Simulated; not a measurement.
**Rb2Hf2Ag3Te6: a short molecular-dynamics run**

Aim: set Rb2Hf2Ag3Te6 (a defect cell, 13 atoms, not relaxed) in motion for 30 steps of 1 fs under a Langevin thermostat at 300 K, and see how temperature, energy and positions respond.

Program: an electronic-structure code. Level of theory: DFT PBE, plane waves, PAW, scalar-relativistic, no spin polarisation. These are calculated values, not measurements.

## Step 1: The system as given

The cell holds 13 atoms (Ag3Hf2Rb2Te6): a = 9.032 Å, b = 4.166 Å, c = 10.885 Å, α = 90.69°, β = 112.38°, γ = 87.51°.

Structure file:

```xyz
13
Lattice="9.0296 0.1945 -0.0668 0.0912 4.1651 0.0092 -4.0699 -0.0641 10.0954" Properties=species:S:1:pos:R:3 pbc="T T T"
Te   -2.3125    2.8598    8.6481
Te    7.5512    0.9177    1.4372
Rb    3.8706    1.3041    7.3764
Rb    1.2972    3.0655    2.7956
Te    3.8233    1.2505    1.4579
Te    1.4938    3.2025    8.7843
Hf    5.7660    3.3568    1.8504
Hf   -0.7973    0.9173    8.2557
Te    4.7764    3.1950    4.5238
Te   -0.0259    1.2417    5.7749
Ag   -1.8206    3.3621    6.0500
Ag    6.5814    1.1947    3.5595
Ag    3.6824    3.5674    9.7589
```

## Step 2: Molecular dynamics

Contents of input.yaml:

```yaml
crystal:
  lattice:
    - [9.029552, 0.194549, -0.066842]
    - [0.091179, 4.165102, 0.009161]
    - [-4.069948, -0.064094, 10.095389]
  atoms:
    - { symbol: Te, position: [0.123088, 0.694041, 0.856825] }
    - { symbol: Te, position: [0.901241, 0.180505, 0.148169] }
    - { symbol: Rb, position: [0.757224, 0.289051, 0.735422] }
    - { symbol: Rb, position: [0.261607, 0.728055, 0.277994] }
    - { symbol: Te, position: [0.487023, 0.279763, 0.147386] }
    - { symbol: Te, position: [0.551335, 0.756581, 0.873097] }
    - { symbol: Hf, position: [0.715173, 0.775405, 0.187325] }
    - { symbol: Hf, position: [0.278825, 0.219818, 0.819417] }
    - { symbol: Te, position: [0.725343, 0.740162, 0.452239] }
    - { symbol: Te, position: [0.252622, 0.295155, 0.573437] }
    - { symbol: Ag, position: [0.060124, 0.813608, 0.598939] }
    - { symbol: Ag, position: [0.887809, 0.250871, 0.358238] }
    - { symbol: Ag, position: [0.837284, 0.832349, 0.97146] }
kpoints:
  mp_grid: { grid: [2, 4, 2] }
magnetization:
  spin_polarized: false
scf:
  occupations: { method: fermi_dirac, width: 0.05 }
hamiltonian:
  pseudopotentials: { kind: paw }
  xc: pbe
basis:
  ecutwfc: 420
md:
  timestep: 1.0
  n_steps: 30
  ensemble: nvt_langevin
  temperature: 300.0
  initial_velocities: maxwell_boltzmann
  seed: 752627
```

Run with:

```console
dft run input.yaml --threads 2 --pin off --max-ram 2560MiB --backend cpu --events-out ev --progress --plain --runs-dir out
```

Standard output:

```text
Warning: md: disabling space-group detection — thermal motion breaks the input geometry's symmetry, so no spatial operation reduces the k-mesh or symmetrises the density; time reversal is kept, so that k and −k are solved as one point where they differ and the mesh holds both, and exact exchange and, on two spinor components, a DFT+U term hold to it where the run has them: on two components no moment then forms, and a state that bears one, which a typed moment (crystal.atoms[].spin; refused beside efield: under a hybrid functional) reaches, can lie lower, under hf by electronvolts; crystal.symmetry.detect: false (a key that needs symmetry detection or time reversal refuses this as the deck is read) with time_reversal: false beside it drops time reversal too
Warning: RAYON_NUM_THREADS=2 ignored (pool sized by the plan → 2); use --threads N
Engine: dft, aarch64-unknown-linux-gnu
Pseudopotentials: kind: paw
Pseudopotential: Te, paw, valence charge 16, recommended cutoff 420 eV (normal), Te.paw
Pseudopotential: Rb, paw, valence charge 9, recommended cutoff 420 eV (normal), Rb.paw
Pseudopotential: Hf, paw, valence charge 26, recommended cutoff 420 eV (normal), Hf.paw
Pseudopotential: Ag, paw, valence charge 19, recommended cutoff 420 eV (normal), Ag.paw
Functional definition: PBE
  parameter kappa = 0.804
  parameter beta = 0.06672455060314922
  exchange = pbe_x(kappa = kappa, mu = beta*pi^2/3)
  correlation = pbe_c(beta = beta)
Crystal: 13 atoms, lattice volume = 378.364 Å³
Basis set: ecut = 420 eV, 7369 PW (Γ), exchange–correlation on 128×60×150 points (8 copies of the dense FFT grid, shifted against one another)
Bands: 134, of which v1, the nominal top of the filled ones, is band 112 counted from 1 (111 counted from 0)
Symmetry: 1 space group operations
k-points: 12 of 16 (time reversal used)
Non-local potential: Te, projectors of the file, l = 0: 2, l = 1: 2, l = 2: 2, l = 3: 2
Non-local potential: Rb, projectors of the file, l = 0: 3, l = 1: 2, l = 2: 2
Non-local potential: Hf, projectors of the file, l = 0: 3, l = 1: 2, l = 2: 2, l = 3: 3
Non-local potential: Ag, projectors of the file, l = 0: 3, l = 1: 2, l = 2: 2, l = 3: 1
PAW form: soft (Blöchl's): semilocal exchange-correlation on the pseudo side does not see the compensation charge
PAW one-centre angular grid: Te, 590 points (default); XC on 64 Gauss nodes
PAW one-centre angular grid: Rb, 110 points (default); XC on 64 Gauss nodes
PAW one-centre angular grid: Hf, 590 points (default); XC on 64 Gauss nodes
PAW one-centre angular grid: Ag, 590 points (default); XC on 64 Gauss nodes
Initial density: superposition of atomic densities (neutral atoms: chi_scale 0, normalization atom), corrected by the library's trained network
Initial wavefunctions: pseudopotential atomic-orbital guess
Functional: x = pbe(κ = 0.804, μ = 0.2195149727645171), c = pbe(β = 0.06672455060314922)
SCF iter   1: F=—  HF=-102631.691740 eV  |F-HF|=—  |Δ(HF+E_count)|=         —  Δρ=3.35e-3  dr2=1.31e-1  ethr=1.77e-3  ⟨swp⟩=6.1  Hψ=5990  notcnv=0  defer=43
preconditioner: auto → LDOS  [metal: Δε(μ)=0.022 eV  Ē_g=10.876 eV  σ=0.050 eV  W_gap=0.11  n_scr=104 (ndim 8)  ℏωp=20.8 eV  f_vac=0.110  D(μ)=5.17/eV (n_scr^D=20)  β→1.0]
SCF iter   2: F=—  HF=-102631.680383 eV  |F-HF|=—  |Δ(HF+E_count)|=   1.14e-2  Δρ=1.54e-3  dr2=1.74e-2  ethr=5.87e-5  ⟨swp⟩=2.0  Hψ=2712  notcnv=0  defer=132
SCF iter   3: F=—  HF=-102631.678755 eV  |F-HF|=—  |Δ(HF+E_count)|=   1.63e-3  Δρ=1.01e-3  dr2=9.13e-3  ethr=7.81e-6  ⟨swp⟩=2.0  Hψ=2892  notcnv=0  defer=132
SCF iter   4: F=—  HF=-102631.677013 eV  |F-HF|=—  |Δ(HF+E_count)|=   1.74e-3  Δρ=3.09e-4  dr2=9.60e-4  ethr=4.09e-6  ⟨swp⟩=2.0  Hψ=2612  notcnv=0  defer=132
SCF iter   5: F=—  HF=-102631.676890 eV  |F-HF|=—  |Δ(HF+E_count)|=   1.23e-4  Δρ=1.30e-4  dr2=1.20e-4  ethr=4.31e-7  ⟨swp⟩=2.0  Hψ=2650  notcnv=0  defer=132
SCF iter   6: F=—  HF=-102631.676862 eV  |F-HF|=—  |Δ(HF+E_count)|=   2.77e-5  Δρ=8.20e-5  dr2=5.81e-5  ethr=5.39e-8  ⟨swp⟩=2.0  Hψ=2820  notcnv=0  defer=132
SCF iter   7: F=—  HF=-102631.676862 eV  |F-HF|=—  |Δ(HF+E_count)|=   4.61e-7  Δρ=2.88e-5  dr2=6.53e-6  ethr=2.60e-8  ⟨swp⟩=2.0  Hψ=2753  notcnv=0  defer=132
SCF iter   8: F=—  HF=-102631.676929 eV  |F-HF|=—  |Δ(HF+E_count)|=   6.79e-5  Δρ=1.49e-5  dr2=1.61e-6  ethr=2.93e-9  ⟨swp⟩=2.0  Hψ=2761  notcnv=0  defer=132
SCF iter   9: F=—  HF=-102631.676929 eV  |F-HF|=—  |Δ(HF+E_count)|=   7.86e-8  Δρ=5.55e-6  dr2=1.68e-7  ethr=7.23e-10  ⟨swp⟩=2.0  Hψ=1881  notcnv=0  defer=132
SCF iter  10: F=—  HF=-102631.676929 eV  |F-HF|=—  |Δ(HF+E_count)|=   2.69e-9  Δρ=2.49e-6  dr2=2.93e-8  ethr=7.52e-11  ⟨swp⟩=2.0  Hψ=2651  notcnv=0  defer=132
SCF iter  11: F=-102631.676929 eV  HF=-102631.676929 eV  |F-HF|=3.75e-9  |Δ(HF+E_count)|=   2.26e-9  Δρ=1.03e-6  dr2=6.69e-9  ethr=5.83e-12  ⟨swp⟩=4.1  Hψ=5165  notcnv=0
SCF 1 converged in 11 iterations: F = -102631.676929 eV  dr2 = 6.69e-9
md step     0: t =     0.00 fs  T =   276.9 K  F+E_penalty+E_count = -102631.67692936 eV  E_kin = 0.465336 eV  (11 SCF iters)
[... from here on, the SCF cycles and remarks between the steps are left out, and one step in 2 is shown ...]
md step     1: t =     1.00 fs  T =   258.7 K  F+E_penalty+E_count = -102631.66280336 eV  E_kin = 0.434712 eV  (7 SCF iters)
md step     3: t =     3.00 fs  T =   260.0 K  F+E_penalty+E_count = -102631.67250831 eV  E_kin = 0.436879 eV  (7 SCF iters)
md step     5: t =     5.00 fs  T =   293.9 K  F+E_penalty+E_count = -102631.72387471 eV  E_kin = 0.493882 eV  (4 SCF iters)
md step     7: t =     7.00 fs  T =   352.5 K  F+E_penalty+E_count = -102631.81738495 eV  E_kin = 0.592253 eV  (4 SCF iters)
md step     9: t =     9.00 fs  T =   381.7 K  F+E_penalty+E_count = -102631.94743620 eV  E_kin = 0.641367 eV  (4 SCF iters)
md step    11: t =    11.00 fs  T =   507.5 K  F+E_penalty+E_count = -102632.11109872 eV  E_kin = 0.852861 eV  (4 SCF iters)
md step    13: t =    13.00 fs  T =   622.3 K  F+E_penalty+E_count = -102632.31443146 eV  E_kin = 1.045654 eV  (4 SCF iters)
md step    15: t =    15.00 fs  T =   751.6 K  F+E_penalty+E_count = -102632.53777282 eV  E_kin = 1.262917 eV  (4 SCF iters)
md step    17: t =    17.00 fs  T =   900.2 K  F+E_penalty+E_count = -102632.77994753 eV  E_kin = 1.512622 eV  (4 SCF iters)
md step    19: t =    19.00 fs  T =  1019.8 K  F+E_penalty+E_count = -102633.03497349 eV  E_kin = 1.713612 eV  (4 SCF iters)
md step    21: t =    21.00 fs  T =  1165.0 K  F+E_penalty+E_count = -102633.29518597 eV  E_kin = 1.957565 eV  (4 SCF iters)
md step    23: t =    23.00 fs  T =  1324.0 K  F+E_penalty+E_count = -102633.55961531 eV  E_kin = 2.224894 eV  (5 SCF iters)
md step    25: t =    25.00 fs  T =  1417.9 K  F+E_penalty+E_count = -102633.82010003 eV  E_kin = 2.382638 eV  (4 SCF iters)
md step    27: t =    27.00 fs  T =  1581.1 K  F+E_penalty+E_count = -102634.07095829 eV  E_kin = 2.656881 eV  (4 SCF iters)
md step    29: t =    29.00 fs  T =  1685.7 K  F+E_penalty+E_count = -102634.30822381 eV  E_kin = 2.832621 eV  (5 SCF iters)
md step    30: t =    30.00 fs  T =  1757.3 K  F+E_penalty+E_count = -102634.42050938 eV  E_kin = 2.952921 eV  (8 SCF iters)
SCF converged after 8 iterations
Free energy (F): -102634.420509 eV
Harris-Foulkes:  -102634.420509 eV  (|F-HF|=4.38e-9)
Internal energy: -102634.384668 eV  (E = F + TS)
E sigma→0 (E₀):  -102634.402589 eV
Entropy (-TS):   -0.035841 eV (-2.757 meV/atom)
Fermi energy:    11.263223 eV
--- Per-component energies (eV) ---
  E_band       = -2996.606932
  E_kinetic    = 3915.568747
  E_local      = -40008.668910  (includes V_loc(G=0)·N_el)
  E_nonlocal   = -3760.194252
  E_hartree    = 19874.107857
  E_xc         = -2168.934450
  E_vxc        = -2146.089058  (∫ρ·V_xc dr)
  E_paw        = -58774.327968  (= ΣΔE_a)
  E_vpaw       = -745.445019  (= ΣTr[D̂ρ^β])
  E_aug_tail   = -0.000198  (compensation charges beyond the density's cutoff)
  E_ewald      = -21711.935494
  E_smearing   = -0.035841  (= −TS)
  E_closure    = 0.000000  (closes the sum)
  Σ components = -102634.420509   (vs F -102634.420509, Δ=0.00e0)
--- Forces (eV/Å), atoms counted from 1 ---
  atom   1  Te    -2.66436209     0.30655597     1.08268864
  atom   2  Te     1.89232600     1.85557767    -0.15520622
  atom   3  Rb     0.20658503    -0.29992249    -0.89576674
  atom   4  Rb    -0.17449105     0.28768840     0.27690456
  atom   5  Te    -0.75453852    -0.29700696    -1.04114082
  atom   6  Te    -1.24094375    -0.67309852    -0.22757022
  atom   7  Hf    -1.29000994    -0.86753263    -0.75319955
  atom   8  Hf     2.31004136     0.73348407     1.21258978
  atom   9  Te     0.30966142     0.46298617     0.24413884
  atom  10  Te     0.36702155    -0.21671241    -1.17924927
  atom  11  Ag    -0.22599332    -0.17583198    -0.50349893
  atom  12  Ag    -0.34248118    -0.04882673     2.29685152
  atom  13  Ag     1.60718566    -1.06734456    -0.35752356
  max |Σ_I F_I| component: 1.80e-5 eV/Å
--- MD trajectory: 30 steps, t = 0.0 → 30.0 fs ---
  final state: T = 1757.3 K   F+E_penalty+E_count = -102634.42050938 eV   E_kin = 2.952921 eV
```

Run time: 10 min. Hardware: 2 threads of Arm Neoverse V1, shared host; peak memory 1.3 GiB.

## Step 3: Frames and traces

One step in 3; energies are changes from step 0; msd is the mean square displacement from the start, the centre of mass held:

| time (fs) | T (K) | potential energy change (meV/atom) | msd Ag (Å²) | msd Te (Å²) | msd Rb (Å²) | msd Hf (Å²) |
| --- | --- | --- | --- | --- | --- | --- |
| 0.0 | 277 | 0.0 | 0.000 | 0.000 | 0.000 | 0.000 |
| 3.0 | 260 | 0.3 | 0.000 | 0.000 | 0.000 | 0.000 |
| 6.0 | 324 | -6.8 | 0.000 | 0.000 | 0.000 | 0.000 |
| 9.0 | 382 | -20.8 | 0.000 | 0.001 | 0.000 | 0.000 |
| 12.0 | 581 | -40.9 | 0.001 | 0.001 | 0.001 | 0.001 |
| 15.0 | 752 | -66.2 | 0.002 | 0.002 | 0.001 | 0.001 |
| 18.0 | 961 | -94.6 | 0.003 | 0.003 | 0.002 | 0.001 |
| 21.0 | 1165 | -124.5 | 0.006 | 0.004 | 0.003 | 0.002 |
| 24.0 | 1364 | -154.9 | 0.009 | 0.007 | 0.004 | 0.002 |
| 27.0 | 1581 | -184.2 | 0.014 | 0.009 | 0.005 | 0.003 |
| 30.0 | 1757 | -211.0 | 0.019 | 0.013 | 0.006 | 0.004 |

time (fs), T (K) and a bar:
```
      0.0        277 
      1.0        259 
      3.0        260 
      4.0        269 
      5.0        294 #
      7.0        352 ##
      8.0        357 ##
      9.0        382 ##
     10.0        431 ###
     12.0        581 ######
     13.0        622 #######
     14.0        678 ########
     16.0        811 ###########
     17.0        900 #############
     18.0        961 ##############
     20.0       1093 #################
     21.0       1165 ##################
     22.0       1222 ###################
     23.0       1324 #####################
     25.0       1418 #######################
     26.0       1491 #########################
     27.0       1581 ##########################
     29.0       1686 #############################
     30.0       1757 ##############################
```

## Step 4: Snapshots as a file

Positions (Å) and forces (eV/Å):

```xyz
13
Lattice="9.030 0.195 -0.067 0.091 4.165 0.009 -4.070 -0.064 10.095" Properties=species:S:1:pos:R:3:forces:R:3 pbc="T T T" time_fs=4.0 T=269 dE=-0.0160
Te   -2.303    2.872    8.654   -3.819    2.708    1.795
Te    7.549    0.924    1.444    4.300    4.785    0.038
Rb    3.862    1.310    7.377    0.227   -0.201   -1.046
Rb    1.302    3.060    2.791    0.005    0.109    0.217
Te    3.827    1.255    1.455   -1.109   -0.204   -1.099
Te    1.494    3.202    8.781   -3.235   -0.814   -1.117
Hf    5.768    3.359    1.857   -3.009   -2.131   -0.515
Hf   -0.800    0.911    8.249    3.718   -1.885    1.423
Te    4.773    3.192    4.517    0.508    0.264    0.104
Te   -0.029    1.238    5.768    0.661   -0.306   -1.807
Ag   -1.822    3.359    6.056   -0.227    0.013   -0.755
Ag    6.586    1.192    3.566   -1.240    0.546    5.130
Ag    3.677    3.564    9.762    3.221   -2.884   -2.368
13
Lattice="9.030 0.195 -0.067 0.091 4.165 0.009 -4.070 -0.064 10.095" Properties=species:S:1:pos:R:3:forces:R:3 pbc="T T T" time_fs=8.0 T=357 dE=-0.2021
Te   -2.297    2.887    8.664   -3.726    2.381    1.765
Te    7.550    0.935    1.449    4.207    4.554   -0.148
Rb    3.855    1.315    7.374    0.243   -0.215   -1.032
Rb    1.309    3.058    2.787   -0.017    0.125    0.215
Te    3.829    1.259    1.453   -1.085   -0.223   -1.104
Te    1.491    3.202    8.778   -3.177   -0.779   -1.088
Hf    5.770    3.360    1.862   -2.940   -2.065   -0.549
Hf   -0.801    0.904    8.241    3.629   -1.565    1.441
Te    4.770    3.187    4.510    0.508    0.281    0.158
Te   -0.031    1.234    5.759    0.643   -0.292   -1.781
Ag   -1.825    3.358    6.061   -0.243   -0.010   -0.772
Ag    6.592    1.193    3.579   -1.198    0.500    5.018
Ag    3.678    3.557    9.763    3.156   -2.691   -2.123
13
Lattice="9.030 0.195 -0.067 0.091 4.165 0.009 -4.070 -0.064 10.095" Properties=species:S:1:pos:R:3:forces:R:3 pbc="T T T" time_fs=11.0 T=508 dE=-0.4342
Te   -2.295    2.899    8.672   -3.631    2.115    1.721
Te    7.553    0.947    1.451    4.042    4.296   -0.248
Rb    3.850    1.318    7.370    0.252   -0.230   -1.018
Rb    1.315    3.055    2.783   -0.037    0.139    0.216
Te    3.829    1.261    1.452   -1.059   -0.231   -1.100
Te    1.487    3.201    8.775   -3.077   -0.746   -1.036
Hf    5.769    3.361    1.864   -2.821   -1.971   -0.572
Hf   -0.799    0.900    8.235    3.523   -1.301    1.470
Te    4.768    3.183    4.507    0.503    0.298    0.179
Te   -0.032    1.232    5.752    0.631   -0.279   -1.774
Ag   -1.827    3.357    6.065   -0.251   -0.028   -0.769
Ag    6.595    1.194    3.593   -1.130    0.442    4.815
Ag    3.682    3.547    9.760    3.057   -2.503   -1.885
13
Lattice="9.030 0.195 -0.067 0.091 4.165 0.009 -4.070 -0.064 10.095" Properties=species:S:1:pos:R:3:forces:R:3 pbc="T T T" time_fs=15.0 T=752 dE=-0.8608
Te   -2.294    2.917    8.686   -3.468    1.712    1.626
Te    7.563    0.968    1.452    3.691    3.840   -0.317
Rb    3.842    1.322    7.362    0.257   -0.249   -0.994
Rb    1.324    3.050    2.775   -0.071    0.164    0.222
Te    3.826    1.263    1.451   -1.009   -0.240   -1.095
Te    1.478    3.200    8.768   -2.858   -0.703   -0.924
Hf    5.766    3.361    1.867   -2.560   -1.777   -0.614
Hf   -0.795    0.892    8.228    3.337   -0.886    1.491
Te    4.766    3.177    4.504    0.488    0.327    0.203
Te   -0.034    1.227    5.742    0.601   -0.256   -1.734
Ag   -1.830    3.357    6.069   -0.264   -0.063   -0.744
Ag    6.598    1.197    3.616   -0.998    0.338    4.401
Ag    3.690    3.532    9.752    2.852   -2.206   -1.521
13
Lattice="9.030 0.195 -0.067 0.091 4.165 0.009 -4.070 -0.064 10.095" Properties=species:S:1:pos:R:3:forces:R:3 pbc="T T T" time_fs=19.0 T=1020 dE=-1.3580
Te   -2.297    2.935    8.700   -3.281    1.296    1.505
Te    7.576    0.992    1.452    3.251    3.337   -0.319
Rb    3.833    1.324    7.353    0.255   -0.268   -0.968
Rb    1.332    3.043    2.763   -0.108    0.195    0.236
Te    3.823    1.266    1.449   -0.950   -0.263   -1.086
Te    1.464    3.198    8.761   -2.521   -0.659   -0.764
Hf    5.761    3.360    1.869   -2.242   -1.548   -0.665
Hf   -0.787    0.884    8.223    3.111   -0.443    1.488
Te    4.765    3.172    4.500    0.460    0.354    0.229
Te   -0.036    1.222    5.729    0.569   -0.231   -1.666
Ag   -1.832    3.358    6.070   -0.274   -0.101   -0.700
Ag    6.599    1.198    3.644   -0.832    0.231    3.880
Ag    3.704    3.512    9.743    2.562   -1.900   -1.170
13
Lattice="9.030 0.195 -0.067 0.091 4.165 0.009 -4.070 -0.064 10.095" Properties=species:S:1:pos:R:3:forces:R:3 pbc="T T T" time_fs=22.0 T=1222 dE=-1.7501
Te   -2.301    2.949    8.709   -3.132    1.008    1.401
Te    7.587    1.013    1.453    2.904    2.923   -0.321
Rb    3.826    1.325    7.347    0.248   -0.281   -0.951
Rb    1.337    3.037    2.753   -0.133    0.221    0.246
Te    3.820    1.268    1.447   -0.899   -0.279   -1.075
Te    1.451    3.197    8.754   -2.212   -0.638   -0.624
Hf    5.757    3.359    1.870   -1.996   -1.368   -0.697
Hf   -0.780    0.878    8.220    2.924   -0.121    1.450
Te    4.765    3.169    4.498    0.424    0.379    0.238
Te   -0.035    1.217    5.716    0.531   -0.217   -1.574
Ag   -1.835    3.357    6.070   -0.270   -0.127   -0.650
Ag    6.598    1.199    3.668   -0.701    0.150    3.459
Ag    3.718    3.496    9.734    2.313   -1.650   -0.903
13
Lattice="9.030 0.195 -0.067 0.091 4.165 0.009 -4.070 -0.064 10.095" Properties=species:S:1:pos:R:3:forces:R:3 pbc="T T T" time_fs=26.0 T=1491 dE=-2.2698
Te   -2.310    2.968    8.723   -2.904    0.636    1.246
Te    7.605    1.043    1.453    2.407    2.372   -0.274
Rb    3.818    1.324    7.337    0.231   -0.293   -0.924
Rb    1.341    3.031    2.742   -0.156    0.254    0.262
Te    3.813    1.268    1.444   -0.820   -0.292   -1.056
Te    1.430    3.196    8.743   -1.745   -0.639   -0.425
Hf    5.751    3.355    1.869   -1.654   -1.113   -0.726
Hf   -0.768    0.869    8.216    2.631    0.317    1.353
Te    4.766    3.162    4.496    0.375    0.416    0.234
Te   -0.033    1.213    5.696    0.456   -0.212   -1.399
Ag   -1.838    3.355    6.069   -0.253   -0.154   -0.579
Ag    6.598    1.199    3.703   -0.528    0.049    2.886
Ag    3.737    3.473    9.721    1.961   -1.340   -0.596
13
Lattice="9.030 0.195 -0.067 0.091 4.165 0.009 -4.070 -0.064 10.095" Properties=species:S:1:pos:R:3:forces:R:3 pbc="T T T" time_fs=30.0 T=1757 dE=-2.7436
Te   -2.323    2.987    8.735   -2.664    0.307    1.083
Te    7.628    1.075    1.451    1.892    1.856   -0.155
Rb    3.811    1.322    7.326    0.207   -0.300   -0.896
Rb    1.344    3.024    2.731   -0.174    0.288    0.277
Te    3.807    1.266    1.441   -0.755   -0.297   -1.041
Te    1.407    3.194    8.732   -1.241   -0.673   -0.228
Hf    5.743    3.350    1.867   -1.290   -0.868   -0.753
Hf   -0.754    0.860    8.214    2.310    0.733    1.213
Te    4.767    3.155    4.493    0.310    0.463    0.244
Te   -0.028    1.208    5.672    0.367   -0.217   -1.179
Ag   -1.840    3.352    6.069   -0.226   -0.176   -0.503
Ag    6.595    1.201    3.740   -0.342   -0.049    2.297
Ag    3.759    3.449    9.708    1.607   -1.067   -0.358
```

## Step 5: Results

```
                             quantity                                      value
                               length                           30 steps of 1 fs
     temperature, first and last step                             277 and 1757 K
             temperature, second half            mean 1259 K, from 752 to 1757 K
        potential energy, second half               -139 meV/atom from the start
mean square displacement, second half  Ag 0.009, Te 0.006, Rb 0.004, Hf 0.002 Å²
```

What this shows: Against a set 300 K the second half averages 1259 K, going from 752 to 1757 K over that half; the potential energy of that half lies 139 meV/atom under the start, and the run is not yet in equilibrium. The farthest move is 0.19 Å, and the typical spacing of atoms 2.6 Å: no atom has changed site so far. 30 fs on 13 atoms is far too short and small for converged averages.
